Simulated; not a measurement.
# BO2: a trial structure relaxed, part 3 of 3

Where does BO2 go from the start given, BeCl2 type (Ibam, No. 72)?

DFT PBE, scalar-relativistic, plane waves, PAW. Earlier steps stand in the parts before.

### 5 Changing settings: ecutwfc 18.4 Ry, chi_scale 0.1

input.yaml reads:

```yaml
crystal:
  lattice:
    - [-1.9645138795, 3.7614479336, 2.0793856217]
    - [1.9645138795, -3.7614479336, 2.0793856217]
    - [1.9645138795, 3.7614479336, -2.0793856217]
  atoms:
    - { symbol: B, position: [0.25, 0.25, 0.0] }
    - { symbol: B, position: [0.75, 0.75, 0.0] }
    - { symbol: O, position: [0.0986465076, 0.1889000295, 0.2875465371], spin: 0.4 }
    - { symbol: O, position: [0.9013534924, 0.8110999705, 0.7124534629], spin: 0.4 }
    - { symbol: O, position: [0.4013534924, 0.6889000295, 0.0902535219], spin: 0.4 }
    - { symbol: O, position: [0.5986465076, 0.3110999705, 0.9097464781], spin: 0.4 }
basis:
  ecutwfc: "18.4 Ry"
kpoints:
  mp_grid: { grid: [14, 14, 14] }
hamiltonian:
  xc: pbe
scf:
  occupations: { method: gaussian, width: 0.1 }
  initial_density: { chi_scale: 0.1 }
output:
  forces: true
  eigenvalues: true
  stress: true
magnetization:
  spin_polarized: true
```

On the command line:

```sh
> dft run input.yaml --threads 1 --pin off --max-ram 2560MiB --backend cpu --events-out ev --progress --plain --runs-dir out
```

Log:

```text
Warning: basis.ecutwfc = 250.34475346308957 eV is below the records' recommended 420 eV, and the density's cutoff is lower with it unless basis.ecutrho_ratio is high enough to keep the records' density cutoff: compare with a run at a higher cutoff
Warning: RAYON_NUM_THREADS=1 ignored (pool sized by the plan → 1); use --threads N
Engine: dft, x86_64-unknown-linux-gnu
Pseudopotentials: kind: paw
Pseudopotential: B, paw, valence charge 3, recommended cutoff 420 eV (normal), B.paw
Pseudopotential: O, paw, valence charge 6, recommended cutoff 420 eV (normal), O.paw
Functional definition: PBE
  parameter kappa = 0.804
  parameter beta = 0.06672455060314922
  exchange = pbe_x(kappa = kappa, mu = beta*pi^2/3)
  correlation = pbe_c(beta = beta)
Crystal: 6 atoms, lattice volume = 61.462 Å³
Basis set: ecut = 250.34475346308957 eV, 537 PW (Γ), exchange–correlation on 50×50×50 points (8 copies of the dense FFT grid, shifted against one another)
Bands: 22, of which v1, the nominal top of the filled ones, is band 15 counted from 1 (14 counted from 0)
Symmetry: 8 space group operations
Space group: Ibam (ITA 72), of the structure as read, at distance tolerance 3.9e-5 Å
Magnetic group: BNS 72.539 (UNI 637), of the structure as read, at distance tolerance 3.9e-5 Å
k-points: 428 of 2744
Non-local potential: B, projectors of the file, l = 0: 2, l = 1: 2, l = 2: 1
Non-local potential: O, projectors of the file, l = 0: 2, l = 1: 2, l = 2: 1
PAW form: soft (Blöchl's): semilocal exchange-correlation on the pseudo side does not see the compensation charge
PAW one-centre angular grid: B, 110 points (default); XC on 64 Gauss nodes
PAW one-centre angular grid: O, 110 points (default); XC on 64 Gauss nodes
Initial density: superposition of atomic densities (chi_scale 0.1, normalization cell, long waves kept (reshape's long-wave potential 0.04 eV rms))
Starting moments: Σ|m| = 1.6 μB on 4 of 6 sites
Initial wavefunctions: pseudopotential atomic-orbital guess
Functional: x = pbe(κ = 0.804, μ = 0.2195149727645171), c = pbe(β = 0.06672455060314922)
SCF iter   1: F=—  HF=-2572.899024 eV  |F-HF|=—  |Δ(HF+E_count)|=         —  Δρ=4.29e-2 (↑4.25e-2 ↓4.29e-2)  dr2=2.37e0  dr2_m=1.11e-1  M=1.589 μB ∫|m|=1.647 μB  β_m=1.00  ethr=3.10e-3  ⟨swp⟩=5.7  Hψ=84347  notcnv=0
preconditioner: auto → Kerker (q_TF=auto, 2.421 Å⁻¹)  [metal: Δε(μ)=0.004 eV  Ē_g=18.001 eV  σ=0.100 eV  W_gap=0.02  n_scr=14 (ndim 8)  ℏωp=25.9 eV  f_vac=0.000  D(μ)=4.05/eV (n_scr^D=40)]
spin=Collinear: Kerker preconditioning applied to the charge; magnetization (m = ρ↑ − ρ↓) channel mixes plain (no charge-response kernel on spin).
SCF iter   2: F=—  HF=-2572.739519 eV  |F-HF|=—  |Δ(HF+E_count)|=   1.60e-1  Δρ=3.31e-2 (↑3.31e-2 ↓2.97e-2)  dr2=1.45e0  dr2_m=4.74e-2  M=1.891 μB ∫|m|=1.968 μB  β_m=1.00  ethr=3.10e-3  ⟨swp⟩=1.1  Hψ=25774  notcnv=0  defer=90
spin-set hold released at iteration 2 (site moments show no strong build): the magnetisation degrees of freedom join the quasi-Newton model from the next iteration; the mixer history was kept
SCF iter   3: F=—  HF=-2572.338772 eV  |F-HF|=—  |Δ(HF+E_count)|=   4.01e-1  Δρ=7.23e-3 (↑6.32e-3 ↓7.23e-3)  dr2=5.67e-2  dr2_m=6.23e-3  M=2.000 μB ∫|m|=2.090 μB  β_m=0.30  ethr=3.10e-3  ⟨swp⟩=2.5  Hψ=32171  notcnv=0  defer=129
SCF iter   4: F=—  HF=-2572.376720 eV  |F-HF|=—  |Δ(HF+E_count)|=   3.79e-2  Δρ=5.63e-3 (↑5.25e-3 ↓5.63e-3)  dr2=3.54e-2  dr2_m=4.48e-3  M=2.000 μB ∫|m|=2.093 μB  β_m=0.65  ethr=1.89e-4  ⟨swp⟩=1.1  Hψ=24285  notcnv=0  defer=1608
SCF iter   5: F=—  HF=-2572.430641 eV  |F-HF|=—  |Δ(HF+E_count)|=   5.39e-2  Δρ=2.06e-3 (↑1.65e-3 ↓2.06e-3)  dr2=1.91e-3  dr2_m=1.01e-3  M=2.000 μB ∫|m|=2.118 μB  β_m=0.68  ethr=1.18e-4  ⟨swp⟩=2.0  Hψ=30274  notcnv=0  defer=1608
SCF iter   6: F=—  HF=-2572.432270 eV  |F-HF|=—  |Δ(HF+E_count)|=   1.63e-3  Δρ=7.96e-4 (↑6.09e-4 ↓7.96e-4)  dr2=8.12e-4  dr2_m=8.04e-5  M=2.000 μB ∫|m|=2.115 μB  β_m=0.84  ethr=6.36e-6  ⟨swp⟩=1.5  Hψ=23216  notcnv=0  defer=1607
SCF iter   7: F=—  HF=-2572.433189 eV  |F-HF|=—  |Δ(HF+E_count)|=   9.19e-4  Δρ=1.35e-4 (↑1.25e-4 ↓1.35e-4)  dr2=4.04e-5  dr2_m=1.32e-6  M=2.000 μB ∫|m|=2.114 μB  β_m=0.92  ethr=2.71e-6  ⟨swp⟩=2.0  Hψ=26567  notcnv=0  defer=1607
SCF iter   8: F=—  HF=-2572.433407 eV  |F-HF|=—  |Δ(HF+E_count)|=   2.18e-4  Δρ=6.25e-5 (↑5.07e-5 ↓6.25e-5)  dr2=6.11e-6  dr2_m=4.79e-8  M=2.000 μB ∫|m|=2.114 μB  β_m=0.90  ethr=1.35e-7  ⟨swp⟩=2.0  Hψ=26357  notcnv=0  defer=1645
SCF iter   9: F=—  HF=-2572.433409 eV  |F-HF|=—  |Δ(HF+E_count)|=   2.36e-6  Δρ=2.08e-5 (↑1.41e-5 ↓2.08e-5)  dr2=4.46e-7  dr2_m=9.03e-8  M=2.000 μB ∫|m|=2.113 μB  β_m=0.95  ethr=2.04e-8  ⟨swp⟩=2.0  Hψ=26670  notcnv=0  defer=1648
SCF iter  10: F=-2572.433410 eV  HF=-2572.433410 eV  |F-HF|=1.65e-8  |Δ(HF+E_count)|=   5.56e-7  Δρ=3.70e-6 (↑3.34e-6 ↓3.70e-6)  dr2=3.92e-8  dr2_m=1.66e-9  M=2.000 μB ∫|m|=2.113 μB  ethr=3.33e-10  ⟨swp⟩=9.9  Hψ=85458  notcnv=0
SCF 1 converged in 10 iterations: F = -2572.433410 eV  dr2 = 3.92e-8
SCF converged after 10 iterations
Magnetization: 2.0000 μB (16.0000 up, 14.0000 down)
Absolute magnetization: 2.1136 μB (∫|ρ↑−ρ↓|, with the PAW one-centre terms)
Spin contamination: 0.0054 ħ² per cell (⟨S²⟩ above its minimum at these occupations)
Per-site moments (μB) at R_I (Å): [(-0.010575283642961448, 0.6094030566304225), (-0.010575283642961413, 0.6094030566304223), (0.35958194110431024, 0.6094030566304225), (0.3595819411043101, 0.6094030566304225), (0.35958194110431035, 0.6094030566304225), (0.35958194110430997, 0.6094030566304223)]
Free energy (F): -2572.433410 eV
Harris-Foulkes:  -2572.433410 eV  (|F-HF|=1.65e-8)
Internal energy: -2572.424447 eV  (E = F + TS)
E sigma→0 (E₀):  -2572.428928 eV
Entropy (-TS):   -0.008963 eV (-1.494 meV/atom)
Fermi energy:    1.630882 eV
--- Per-component energies (eV) ---
  E_band       = -173.592351
  E_kinetic    = 823.271639
  E_local      = -1850.557527  (includes V_loc(G=0)·N_el)
  E_nonlocal   = 188.132481
  E_hartree    = 630.751767
  E_xc         = -363.978635
  E_vxc        = -458.467398  (∫ρ·V_xc dr)
  E_paw        = -779.208700  (= ΣΔE_a)
  E_vpaw       = -137.530238  (= ΣTr[D̂ρ^β])
  E_aug_tail   = 0.052352  (compensation charges beyond the density's cutoff)
  E_ewald      = -1220.887823
  E_smearing   = -0.008963  (= −TS)
  E_closure    = -0.000000  (closes the sum)
  Σ components = -2572.433410   (vs F -2572.433410, Δ=0.00e0)
--- Forces (eV/Å), atoms counted from 1 ---
  atom   1  B      0.00000000     0.00000000     0.00000000
  atom   2  B     -0.00000000    -0.00000000    -0.00000000
  atom   3  O      0.49624552     0.50390747    -0.00000000
  atom   4  O     -0.49624552    -0.50390747     0.00000000
  atom   5  O      0.49624552    -0.50390747    -0.00000000
  atom   6  O     -0.49624552     0.50390747     0.00000000
  max |Σ_I F_I| component: 0.00e0 eV/Å
--- Stress (GPa, compression-positive) ---
        4.962896      -0.000000      -0.000000
       -0.000000       4.701782      -0.000000
       -0.000000      -0.000000      10.363695
  P = ⅓ Tr σ = 6.6761 GPa (66.761 kbar)
--- Band table (eV; the first three rows and the last of 856) ---
  k-point 0 ↑: bands = ["-19.7095", "-17.9585", "-15.9973", "-15.9692", "-5.7805", "-3.7898", "-3.7678", "-3.1047", "-2.6907", "-1.6217", "-1.4412", "-0.8353", "-0.6151", "0.8997", "1.2746", "1.2759", "9.7753", "11.5608", "13.0157", "15.7980", "16.1015", "16.2534"]
  k-point 1 ↑: bands = ["-19.7018", "-17.9573", "-16.0127", "-15.9805", "-5.7792", "-3.8141", "-3.7986", "-3.0866", "-2.7674", "-1.6580", "-1.5192", "-0.7864", "-0.6155", "0.9065", "1.2483", "1.2824", "9.8756", "11.5893", "12.9938", "15.7886", "16.0811", "16.1694"]
  k-point 2 ↑: bands = ["-19.6797", "-17.9547", "-16.0484", "-15.9994", "-5.7822", "-3.8721", "-3.7478", "-3.0596", "-2.8131", "-1.7479", "-1.5913", "-0.6967", "-0.6397", "0.9376", "0.9838", "1.2170", "10.1502", "11.7445", "12.9561", "15.7492", "15.9970", "16.0628"]
  k-point 427 ↓: bands = ["-18.9612", "-17.3045", "-15.4816", "-15.2135", "-5.8807", "-2.9304", "-2.5468", "-2.4653", "-2.3707", "-0.5578", "-0.3446", "-0.3163", "0.2989", "0.7162", "1.7352", "2.1293", "11.9925", "12.2352", "12.5396", "14.0986", "15.5603", "15.9121"]
```

Wall time 17 s (1 thread of Intel Xeon 6975P-C (Granite Rapids), shared host); peak memory 0.65 GiB.

```
    run     ending  energy change  pressure (GPa)  gap (eV)  abs. moment (μB)  force (eV/Å)  cycles     time
 step 4  converged              0             0.0      0.00              2.11          0.00       -  4.8 min
variant  converged  +1.25 eV/atom             6.7      0.00              2.11          0.71      10     17 s
```

The lower cutoff gives the higher energy: the smaller basis describes the state less well. The log warns that the cutoff is under what these potentials recommend, so the shift is basis error. These settings are too coarse to quote as the system's properties.

### 6 Results

The summary covers parts 1 to 3. Changes of volume or cell count from the first structure of part 1.

Formation energies count from the elements, computed with the same settings in runs not shown here.

| quantity | value |
| --- | --- |
| cell (conventional) | a = 3.929 Å, b = 7.523 Å, c = 4.159 Å, α = 90.00°, β = 90.00°, γ = 90.00° |
| space group | Ibam (No. 72) |
| volume | 10.24 Å³/atom |
| gap on the mesh | none (metal) |
| formation energy from the elements | -1.373 eV/atom |
| largest moment | 0.37 μB |

What this shows: The space group stayed Ibam, and from the first guess the volume went from 8.63 to 10.24 Å³/atom. With -1.37 eV/atom it lies under the elements, which doesn't yet make it stable against other compounds of them.
